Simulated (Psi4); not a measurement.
# SCAN/def2-TZVPPD (density fitting, core potential, sweep point 5) run of SnNH2F (SMILES [NH2][Sn][F])

What is the vertical ionisation energy of SnNH2F at SCAN/def2-TZVPPD (density fitting, core potential, sweep point 5)? The job is set up through a Python script.

Program for the calculation: Psi4 1.11.

### 1 The structure to begin with

The species is SnNH2F (5 atoms), meant as a singlet with charge 0. As SMILES, `[NH2][Sn][F]`. The coordinates come from a PBE0-D4/def2-TZVP relaxation. This is one conformer, not always the lowest.

Bond lengths: N1–Sn2 2.003 Å, Sn2–F3 1.951 Å, N1–H4 1.008 Å, N1–H5 1.010 Å. Angles: N1–Sn2–F3 92.0°, Sn2–N1–H4 126.2°, Sn2–N1–H5 121.8°, H4–N1–H5 112.0°.

### 2 A single-point energy at SCAN/def2-TZVPPD (density fitting, core potential, sweep point 5)

job.py reads:

```python
import psi4

psi4.set_memory('1600 MB')
psi4.set_num_threads(1)
psi4.core.set_output_file('run.log', False)

mol = psi4.geometry("""
0 1
N     -0.57239804     0.93635929    -0.74322928
Sn     0.64042818    -0.10147829     2.68945822
F      1.82717619    -3.35596462     1.42542042
H     -1.41124747     2.58760198    -1.18882671
H     -0.38966153    -0.20579117    -2.26124628
units au
symmetry c1
""")

psi4.set_options({
    'basis': 'def2-TZVPPD',
    'puream': True,
    'scf_type': 'df',
    'dft_radial_points': 99,
    'dft_spherical_points': 590,
})

e = psi4.energy('scan')
print('E =', round(e, 9))
```

Command:

```bash
$ python job.py
```

run.log:

```text
[...]
    !!!  WARNING: ECP capability is in beta. Please check occupations closely.  !!!
[...]
  Running in c1 symmetry.
[...]
  Nuclear repulsion =  125.308125082979871
[...]
  Multiplicity = 1
[...]
  Nalpha       = 20
  Nbeta        = 20
[...]
    Number of basis functions: 167
[...]
   @DF-RKS iter   1:  -369.61800452174202   -9.31058e-01   7.50706e-03 DIIS/ADIIS
[...]
   @DF-RKS iter  10:  -370.24969153066149   -7.82434e-08   3.15826e-07 DIIS
[...]
    Orbital Energies [Eh]
    ---------------------
    Doubly Occupied:
       1A    -24.415733     2A    -14.145396     3A     -5.050676
       4A     -3.389171     5A     -3.383080     6A     -3.378564
       7A     -1.074656     8A     -0.968920     9A     -0.965088
      10A     -0.961180    11A     -0.956791    12A     -0.949426
      13A     -0.797054    14A     -0.460087    15A     -0.452573
      16A     -0.352388    17A     -0.326761    18A     -0.319708
      19A     -0.255324    20A     -0.244192
[...]
  @DF-RKS Final Energy:  -370.24969153066149
   => Energetics <=
    Nuclear Repulsion Energy =            125.3081250829798705
    One-Electron Energy =                -842.3950908166790441
    Two-Electron Energy =                 383.0950852164514799
    DFT Exchange-Correlation Energy =     -36.2578110134138782
    Empirical Dispersion Energy =           0.0000000000000000
    VV10 Nonlocal Energy =                  0.0000000000000000
    Total Energy =                       -370.2496915306614937
[...]
 Multipole Moments:
 ------------------------------------------------------------------------------------
     Multipole            Electronic (a.u.)      Nuclear  (a.u.)        Total (a.u.)
 ------------------------------------------------------------------------------------
 L = 1.  Multiply by 2.5417464519 to convert [e a0] to [Debye]
 Dipole X            :          1.0801096           -1.5252481           -0.4451385
 Dipole Y            :          8.9360287           -7.9012869            1.0347419
 Dipole Z            :         23.4154295          -23.3249492            0.0904803
 Magnitude           :                                                    1.1300556
[...]
```

The script printed:

```text
E = -370.249691531
```

It took 54 s on 1 thread of AMD EPYC 7R43 (Zen 3), shared host; peak memory 1.2 GiB.

### 3 The doublet cation, same level

run.py reads:

```python
import psi4

psi4.set_memory(1600000000)
psi4.set_num_threads(1)
psi4.core.set_output_file('run.log', False)

m = psi4.geometry("""
1 2
N     -0.57239804     0.93635929    -0.74322928
Sn     0.64042818    -0.10147829     2.68945822
F      1.82717619    -3.35596462     1.42542042
H     -1.41124747     2.58760198    -1.18882671
H     -0.38966153    -0.20579117    -2.26124628
units bohr
symmetry c1
""")

psi4.set_options({
    'basis': 'def2-TZVPPD',
    'reference': 'uks',
    'puream': True,
    'scf_type': 'df',
    'dft_radial_points': 99,
    'dft_spherical_points': 590,
    'maxiter': 150,
})

energy_value, wavefunction = psi4.energy("scan", return_wfn=True)
print('E =', round(energy_value, 9))
```

Command:

```bash
$ python run.py
```

run.log:

```text
[...]
    !!!  WARNING: ECP capability is in beta. Please check occupations closely.  !!!
[...]
  Running in c1 symmetry.
[...]
  Nuclear repulsion =  125.308125082979871
[...]
  Multiplicity = 2
[...]
  Nalpha       = 20
  Nbeta        = 19
[...]
    Number of basis functions: 167
[...]
   @DF-UKS iter   1:  -369.40294138554350   -7.15995e-01   6.57947e-03 ADIIS/DIIS
[...]
   @DF-UKS iter  15:  -369.89384559011518    5.20656e-08   6.42976e-07 DIIS
[...]
   @S^2 Observed:                7.567615857E-01
[...]
    Orbital Energies [Eh]
    ---------------------
    Alpha Occupied:
       1A    -24.633552     2A    -14.508862     3A     -5.289308
       4A     -3.628079     5A     -3.621624     6A     -3.617002
       7A     -1.291427     8A     -1.218965     9A     -1.204607
      10A     -1.199706    11A     -1.195666    12A     -1.185437
      13A     -1.134980    14A     -0.770601    15A     -0.733558
      16A     -0.626741    17A     -0.591806    18A     -0.537927
      19A     -0.530721    20A     -0.482952
    Alpha Virtual:
      21A     -0.314450    22A     -0.233698    23A     -0.205621
      24A     -0.135908    25A     -0.114361    26A     -0.093784
[...]
  @DF-UKS Final Energy:  -369.89384559011518
   => Energetics <=
    Nuclear Repulsion Energy =            125.3081250829798705
    One-Electron Energy =                -832.2910128168239225
    Two-Electron Energy =                 373.0933724233117346
    DFT Exchange-Correlation Energy =     -36.0043302795828168
    Empirical Dispersion Energy =           0.0000000000000000
    VV10 Nonlocal Energy =                  0.0000000000000000
    Total Energy =                       -369.8938455901151769
[...]
 Multipole Moments:
 ------------------------------------------------------------------------------------
     Multipole            Electronic (a.u.)      Nuclear  (a.u.)        Total (a.u.)
 ------------------------------------------------------------------------------------
 L = 1.  Multiply by 2.5417464519 to convert [e a0] to [Debye]
 Dipole X            :          0.3995850           -1.5252481           -1.1256630
 Dipole Y            :          9.6564664           -7.9012869            1.7551795
 Dipole Z            :         21.7745401          -23.3249492           -1.5504091
 Magnitude           :                                                    2.5983727
[...]
```

The script printed:

```text
E = -369.89384559
```

It took 1.9 min on 1 thread of AMD EPYC 7R43 (Zen 3), shared host; peak memory 1.2 GiB.

### 4 Results

Level: SCAN/def2-TZVPPD (density fitting, core potential, sweep point 5).

| quantity | value |
| --- | --- |
| singlet SnNH2F: total energy | -370.24969 Eh |
| singlet SnNH2F: dipole moment | 2.87 D |
| singlet SnNH2F: HOMO energy | -6.64 eV |
| singlet SnNH2F: LUMO energy | -2.56 eV |
| singlet SnNH2F: HOMO–LUMO gap | 4.09 eV |
| doublet cation: total energy | -369.89385 Eh |
| doublet cation: HOMO energy (highest over α and β) | -13.04 eV |
| doublet cation: LUMO energy (lowest over α and β) | -12.72 eV |
| doublet cation: ⟨S²⟩ | 0.757 |
| vertical ionisation energy (to the doublet cation) | 9.683 eV |

**Reading.** Removing an electron at fixed nuclei costs 9.68 eV (934 kJ/mol). The negative HOMO energy of the first species, 6.64 eV, lies 3.04 eV below that difference.
